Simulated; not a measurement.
# CH6BFSi: reading failed and doubtful runs

Aim: try 3 inputs for CH6BFSi as typed, read how each ends, and find what has to change.

Program: an electronic-structure code, Gaussian basis. Level of theory: the settings change from run to run. These are calculated values, not measurements.

## 1. The molecule

The geometry comes from an earlier relaxation with PBE0-D4 in a triple-zeta def2 set; it is a stationary point, not always the lowest conformer.

10 atoms, charge 0, spin multiplicity 1.

Atoms are counted from 1 here; the program's logs count them from 0.

Bond lengths: F1–B2 1.328 Å, B2–C3 1.543 Å, B2–H5 1.201 Å, C3–Si4 1.888 Å, C3–H6 1.094 Å, C3–H7 1.094 Å, Si4–H8 1.487 Å, Si4–H9 1.486 Å, Si4–H10 1.486 Å. Angles: F1–B2–C3 119.9°, F1–B2–H5 116.4°, C3–B2–H5 123.7°, B2–C3–Si4 110.7°, B2–C3–H6 111.4°, B2–C3–H7 112.5°, Si4–C3–H6 105.4°, Si4–C3–H7 106.8°, H6–C3–H7 109.7°, C3–Si4–H8 110.4°, C3–Si4–H9 110.4°, C3–Si4–H10 109.6°, H8–Si4–H9 108.7°, H8–Si4–H10 108.7°, H9–Si4–H10 108.9°.

As a file:

```mol
CH6BFSi
  3D, bonds by distance, orders not assigned

 10  9  0  0  0  0  0  0  0  0999 V2000
   -1.9896    1.3563   -0.4316 F   0  0
   -0.9188    0.7768   -0.9630 B   0  0
    0.3822    0.6660   -0.1406 C   0  0
    0.4633   -0.9914    0.7590 Si  0  0
   -1.0488    0.3281   -2.0691 H   0  0
    1.2659    0.6905   -0.7858 H   0  0
    0.4614    1.4445    0.6244 H   0  0
    0.3953   -2.1129   -0.2143 H   0  0
   -0.6688   -1.1196    1.7126 H   0  0
    1.7411   -1.0894    1.5113 H   0  0
  1  2  8  0
  2  3  8  0
  3  4  8  0
  2  5  8  0
  3  6  8  0
  3  7  8  0
  4  8  8  0
  4  9  8  0
  4 10  8  0
M  END
```

## 2. Input 1

The input, in.yaml:

```yaml
crystal:
  periodic: [false, false, false]
  atoms:
    - {symbol: F, position_ang: [-1.989608, 1.356300, -0.431592]}
    - {symbol: B, position_ang: [-0.918817, 0.776780, -0.962964]}
    - {symbol: C, position_ang: [0.382203, 0.665981, -0.140620]}
    - {symbol: Si, position_ang: [0.463290, -0.991419, 0.759020]}
    - {symbol: H, position_ang: [-1.048823, 0.328113, -2.069114]}
    - {symbol: H, position_ang: [1.265919, 0.690480, -0.785775]}
    - {symbol: H, position_ang: [0.461432, 1.444516, 0.624445]}
    - {symbol: H, position_ang: [0.395259, -2.112914, -0.214320]}
    - {symbol: H, position_ang: [-0.668844, -1.119599, 1.712620]}
    - {symbol: H, position_ang: [1.741089, -1.089436, 1.511301]}
basis:
  gaussian: {orbitals: cc-pVTZ-DK, final_grid: {core_spheres: 8, valence_spheres: 7, degree: 23}}
total_charge: 1
magnetization: {spin_polarized: true, initial_magnetization: 1}
hamiltonian: {xc: {name: TPSS}}
accuracy: high
output: {forces: true}
```

Launch:

```
$ dft run in.yaml --threads 2 --pin off --events-out ev --progress --plain --max-ram 4352MiB
```

Log:

```text
Error: YAML parse error: error: line 18 column 19: hamiltonian.xc: no functional is named "TPSS"; the names, which are not case-sensitive, are SVWN5, SPW92, PBE, PBE0, PBEsol, revPBE, revPBE0, RPBE, rPW86-PBE, HSE06, wPBEh, LC-wPBE, HISS, HF, BLYP, B3LYP, B3LYP5, BHLYP, CAM-B3LYP, r2SCAN, r2SCANh, r2SCAN0, r2SCAN50, B97, wB97, wB97X, wB97X-V, B97M-V, wB97M-V, B2PLYP, B2GP-PLYP, PBE0-DH, PBE-QIDH
  --> <input>:18:19
   |
16 | total_charge: 1
17 | magnetization: {spin_polarized: true, initial_magnetization: 1}
18 | hamiltonian: {xc: {name: TPSS}}
   |                   ^ hamiltonian.xc: no functional is named "TPSS"; the names, which are not case-sensitive, are SVWN5, SPW92, PBE, PBE0, PBEsol, revPBE, revPBE0, RPBE, rPW86-PBE, HSE06, wPBEh, LC-wPBE, HISS, HF, BLYP, B3LYP, B3LYP5, BHLYP, CAM-B3LYP, r2SCAN, r2SCANh, r2SCAN0, r2SCAN50, B97, wB97, wB97X, wB97X-V, B97M-V, wB97M-V, B2PLYP, B2GP-PLYP, PBE0-DH, PBE-QIDH
19 | accuracy: high
20 | output: {forces: true}
   |
```

Run time: 0.05 s. Hardware: 2 threads of Arm Neoverse V1, shared host.

Diagnosis: Refused before any calculation. The method's name isn't one that the program takes here. It also asks for charge 1 and multiplicity 2, another species or state than the molecule above. To mend it, name a functional that the program knows, and set charge and spin to those of the species named.

## 3. Input 2

The input, in.yaml:

```yaml
crystal:
  periodic: [false, false, false]
  atoms:
    - {symbol: F, position_ang: [-1.989608, 1.356300, -0.431592]}
    - {symbol: B, position_ang: [-0.918817, 0.776780, -0.962964]}
    - {symbol: D, position_ang: [0.382203, 0.665981, -0.140620]}
    - {symbol: Si, position_ang: [0.463290, -0.991419, 0.759020]}
    - {symbol: H, position_ang: [-1.048823, 0.328113, -2.069114]}
    - {symbol: H, position_ang: [1.265919, 0.690480, -0.785775]}
    - {symbol: H, position_ang: [0.461432, 1.444516, 0.624445]}
    - {symbol: H, position_ang: [0.395259, -2.112914, -0.214320]}
    - {symbol: H, position_ang: [-0.668844, -1.119599, 1.712620]}
    - {symbol: H, position_ang: [1.741089, -1.089436, 1.511301]}
basis:
  gaussian: {orbitals: def2-SVPD}
hamiltonian: {xc: {name: BHLYP}, pseudopotentials: {relativity: none}}
accuracy: high
output: {forces: true}
```

The command is unchanged.

Log:

```text
Error: YAML parse error: error: line 6 column 16: `D` is not an element symbol (H … Og, case-exact)
 --> <input>:6:16
  |
4 |     - {symbol: F, position_ang: [-1.989608, 1.356300, -0.431592]}
5 |     - {symbol: B, position_ang: [-0.918817, 0.776780, -0.962964]}
6 |     - {symbol: D, position_ang: [0.382203, 0.665981, -0.140620]}
  |                ^ `D` is not an element symbol (H … Og, case-exact)
7 |     - {symbol: Si, position_ang: [0.463290, -0.991419, 0.759020]}
8 |     - {symbol: H, position_ang: [-1.048823, 0.328113, -2.069114]}
  |
```

Run time: 0.05 s. Hardware: 2 threads of Arm Neoverse V1, shared host.

Diagnosis: Refused before any calculation. An element symbol is wrong. Fix: correct the symbol.

## 4. Input 3

The input, in.yaml:

```yaml
crystal:
  periodic: [false, false, false]
  atoms:
    - {symbol: F, position_ang: [-2.487010, 1.695375, -0.539490]}
    - {symbol: B, position_ang: [-1.148522, 0.970975, -1.203705]}
    - {symbol: C, position_ang: [0.477754, 0.832476, -0.175774]}
    - {symbol: Si, position_ang: [0.579113, -1.239274, 0.948775]}
    - {symbol: H, position_ang: [-1.311029, 0.410141, -2.586392]}
    - {symbol: H, position_ang: [1.582399, 0.863100, -0.982219]}
    - {symbol: H, position_ang: [0.576789, 1.805645, 0.780556]}
    - {symbol: H, position_ang: [0.494074, -2.641142, -0.267900]}
    - {symbol: H, position_ang: [-0.836054, -1.399499, 2.140775]}
    - {symbol: H, position_ang: [2.176361, -1.361795, 1.889127]}
basis:
  gaussian: {orbitals: aug-pcseg-2}
magnetization: {spin_polarized: true, initial_magnetization: 1}
hamiltonian: {xc: {name: BHLYP}, dispersion: d3bjatm}
output: {forces: true}
```

The command is unchanged.

Log:

```text
Error: a molecule whose nuclei and cores have a total charge of 40 cannot have a net charge of 0 together with 1 unpaired electrons
```

It took 0.05 s on 2 threads of Arm Neoverse V1, shared host.

What is wrong: The program refused the input. The number of unpaired electrons doesn't fit the electron count. Its coordinates are also moved off the relaxed structure. To mend it, make charge and initial_magnetization agree: an even electron count takes an even number of unpaired electrons.

## 5. How the tries ended

| input | level | ended | cause | time |
| --- | --- | --- | --- | --- |
| 1 | TPSS/cc-pVTZ-DK | refused | the method's name isn't one that the program takes here | 0.05 s |
| 2 | BHLYP/def2-SVPD | refused | an element symbol is wrong | 0.05 s |
| 3 | BHLYP/aug-pcseg-2 | refused | the number of unpaired electrons doesn't fit the electron count | 0.05 s |

In words: 3 refused. A refusal costs next to no computing time.
